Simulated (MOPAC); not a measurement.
# the pair CH3FSi···SiH2O at PM6

Aim: the electrostatic solvation energy at fixed shape (COSMO, benzene) of the pair CH3FSi···SiH2O at PM6, from 2 runs. 

The calculation is run with MOPAC 23.2.5.

7 further runs of the same task are left out: 2 that didn't finish, 5 set aside as unsound or not needed.

**1. Starting point**

The species is CH5FOSi2 (10 atoms), meant as a singlet with charge 0. The coordinates come from a GFN2-xTB relaxation.

Bond lengths: F1–C2 1.388 Å, C2–Si3 1.958 Å, O4–Si5 1.511 Å, C2–H6 1.096 Å, C2–H7 1.100 Å, Si3–H8 1.493 Å, Si5–H9 1.452 Å, Si5–H10 1.455 Å. Angles: F1–C2–Si3 109.4°, F1–C2–H6 105.8°, F1–C2–H7 105.8°, Si3–C2–H6 112.4°, Si3–C2–H7 115.1°, C2–Si3–H8 96.4°, O4–Si5–H9 123.1°, O4–Si5–H10 123.6°, H6–C2–H7 107.7°, H9–Si5–H10 113.3°. A long bond or contact: Si3–O4 2.365 Å.

**2. Energy and gradient at PM6**

calc.mop

```
PM6 1SCF BONDS GRADIENTS DISP AUX(PRECISION=6) THREADS=1
CH5FOSi2, PM6

F     -1.127880 1    -2.579070 1     0.124350 1
C     -0.373860 1    -1.415100 1     0.067420 1
Si    -0.497080 1    -0.645760 1    -1.728900 1
O      0.867060 1     1.128090 1    -0.962690 1
Si     0.947330 1     1.722320 1     0.424760 1
H      0.649790 1    -1.709250 1     0.326200 1
H     -0.752720 1    -0.773930 1     0.876730 1
H     -1.679780 1     0.223130 1    -1.456300 1
H      1.997660 1     1.390250 1     1.371450 1
H     -0.030520 1     2.659330 1     0.956970 1
```

On the command line:

```bash
$ mopac calc.mop
```

calc.out:

```text
MOPAC v23.2.5
PM6 CALCULATION RESULTS
[...]
           Empirical Formula: C H5 O F Si2  =    10 atoms
      MOLECULAR POINT GROUP   :   C1
[...]
     SCF FIELD WAS ACHIEVED
[...]
                              SUM =        -29.53032 KCAL/MOL = FINAL HEAT OF FORMATION
          TOTAL ENERGY            =      -1096.36788 EV
          ELECTRONIC ENERGY       =      -2888.62895 EV
          CORE-CORE REPULSION     =       1792.26107 EV
          COSMO AREA              =        150.90 SQUARE ANGSTROMS
          COSMO VOLUME            =        150.41 CUBIC ANGSTROMS
          GRADIENT NORM           =         52.20873          =       16.50985 PER ATOM
          IONIZATION POTENTIAL    =          6.886328 EV
          HOMO LUMO ENERGIES (EV) =         -6.886 -1.962
          NO. OF FILLED LEVELS    =         15
          MOLECULAR WEIGHT        =        108.2193         POINT GROUP:  C1
[...]
                             CARTESIAN COORDINATES
   1    F       -1.127880000    -2.579070000     0.124350000
   2    C       -0.373860000    -1.415100000     0.067420000
   3   Si       -0.497080000    -0.645760000    -1.728900000
   4    O        0.867060000     1.128090000    -0.962690000
   5   Si        0.947330000     1.722320000     0.424760000
   6    H        0.649790000    -1.709250000     0.326200000
   7    H       -0.752720000    -0.773930000     0.876730000
   8    H       -1.679780000     0.223130000    -1.456300000
   9    H        1.997660000     1.390250000     1.371450000
  10    H       -0.030520000     2.659330000     0.956970000
           Empirical Formula: C H5 O F Si2  =    10 atoms
[...]
              NET ATOMIC CHARGES AND DIPOLE CONTRIBUTIONS
  ATOM NO.   TYPE          CHARGE      No. of ELECS.   s-Pop       p-Pop       d-Pop
    1          F          -0.168768        7.1688     1.97222     5.19655
    2          C          -0.390778        4.3908     1.14341     3.24737
    3         Si           0.135165        3.8648     1.75702     1.84766     0.26015
    4          O          -0.551120        6.5511     1.70378     4.84734
    5         Si           0.737052        3.2629     1.08869     1.25307     0.92119
    6          H           0.141437        0.8586     0.85856
    7          H           0.120374        0.8796     0.87963
    8          H          -0.006576        1.0066     1.00658
    9          H          -0.008794        1.0088     1.00879
   10          H          -0.007991        1.0080     1.00799
 DIPOLE           X         Y         Z       TOTAL
 POINT-CHG.     2.328     5.662     3.382     6.994
 HYBRID        -0.085     0.131     1.920     1.927
 SUM            2.243     5.793     5.303     8.168
[...]
 * JOB ENDED NORMALLY *
[...]
```

Run time: 0.04 s. Hardware: 1 thread of Arm Neoverse N1, shared host.

**3. A single-point energy at PM6 (COSMO benzene)**

job.py

```python
from ase.calculators.mopac import MOPAC
from ase import Atoms

atoms = Atoms(
    ['F', 'C', 'Si', 'O', 'Si', 'H', 'H', 'H', 'H', 'H'],
    positions=[
        [-1.127880, -2.579070, 0.124350],
        [-0.373860, -1.415100, 0.067420],
        [-0.497080, -0.645760, -1.728900],
        [0.867060, 1.128090, -0.962690],
        [0.947330, 1.722320, 0.424760],
        [0.649790, -1.709250, 0.326200],
        [-0.752720, -0.773930, 0.876730],
        [-1.679780, 0.223130, -1.456300],
        [1.997660, 1.390250, 1.371450],
        [-0.030520, 2.659330, 0.956970],
    ],
)
mopac = MOPAC(label="job", method="PM6", task="1SCF GRADIENTS BONDS ITRY=100 PL DAMP=1.0 EPS=2.27 THREADS=1 AUX(PRECISION=6)")
atoms.calc = mopac
energy = atoms.get_potential_energy()
print("E =", round(energy, 6), "eV")
print("forces (eV/A):")
for sym, f in zip(atoms.get_chemical_symbols(), atoms.get_forces()):
    print(f"{sym:2s} {f[0]:10.5f} {f[1]:10.5f} {f[2]:10.5f}")
print("dipole (e A):", atoms.get_dipole_moment().round(4))
homo, lumo = mopac.get_homo_lumo_levels()
print(f"HOMO {homo:.3f} eV, LUMO {lumo:.3f} eV, gap {lumo - homo:.3f} eV")
print("heat of formation (kcal/mol): %.4f" % (mopac.get_final_heat_of_formation() / 0.0433641153))
```

On the command line:

```bash
$ export ASE_MOPAC_COMMAND="mopac PREFIX.mop > /dev/null 2>&1"
$ python job.py
```

What it wrote:

```text
E = -1.581485 eV
forces (eV/A):
F     0.15537    0.27602   -0.02034
C    -0.26433   -0.52497    0.04877
Si    1.14133    0.81564    0.10786
O    -0.94522   -1.22314   -0.32677
Si    0.15826    0.65298    1.08613
H     0.33409   -0.09630    0.09162
H    -0.06350    0.08961    0.16143
H    -0.52849    0.41916   -0.11224
H     0.05931   -0.23363   -0.50046
H    -0.04682   -0.17538   -0.53600
dipole (e A): [0.493  1.3164 1.2469]
HOMO -7.296 eV, LUMO -1.632 eV, gap 5.663 eV
heat of formation (kcal/mol): -36.4699
```

The calculator wrote job.mop:

```
PM6 1SCF GRADIENTS BONDS ITRY=100 PL DAMP=1.0 EPS=2.27 THREADS=1 AUX(PRECISION=6) DISP RELSCF=0.0001 
Title: ASE calculation

 F  -1.12788 1 -2.57907 1 0.12435 1
 C  -0.37386 1 -1.4151 1 0.06742 1
 Si -0.49708 1 -0.64576 1 -1.7289 1
 O  0.86706 1 1.12809 1 -0.96269 1
 Si 0.94733 1 1.72232 1 0.42476 1
 H  0.64979 1 -1.70925 1 0.3262 1
 H  -0.75272 1 -0.77393 1 0.87673 1
 H  -1.67978 1 0.22313 1 -1.4563 1
 H  1.99766 1 1.39025 1 1.37145 1
 H  -0.03052 1 2.65933 1 0.95697 1
```

Wall time 0.26 s (1 thread of Arm Neoverse N1, shared host).

**4. Summary of results**

At PM6:

```
                                                 quantity           value
                                  gas phase: total energy    -40.29078 Eh
                                 gas phase: dipole moment          8.17 D
                                   gas phase: HOMO energy        -6.89 eV
                                   gas phase: LUMO energy        -1.96 eV
                                 gas phase: HOMO–LUMO gap         4.92 eV
     gas phase: heat of formation at this unrelaxed shape  -29.5 kcal/mol
                      gas phase: largest force on an atom      1.229 eV/Å
                             COSMO, benzene: total energy    -40.30184 Eh
                            COSMO, benzene: dipole moment          9.03 D
                              COSMO, benzene: HOMO energy        -7.30 eV
                              COSMO, benzene: LUMO energy        -1.63 eV
                            COSMO, benzene: HOMO–LUMO gap         5.66 eV
COSMO, benzene: heat of formation at this unrelaxed shape  -36.5 kcal/mol
                 COSMO, benzene: largest force on an atom      1.580 eV/Å
         energy change from gas to solvent at fixed shape       -0.301 eV
```

In words: The solvent model (COSMO, benzene) lowers the energy by 0.30 eV (−6.9 kcal/mol) at the same shape. It holds the electrostatic part alone, without cavity or dispersion terms. The largest force (COSMO, benzene) is 1.58 eV/Å: the shape isn't a stationary point for this species at this level. The largest force (gas phase) is 1.23 eV/Å: the shape isn't a stationary point for this species at this level.
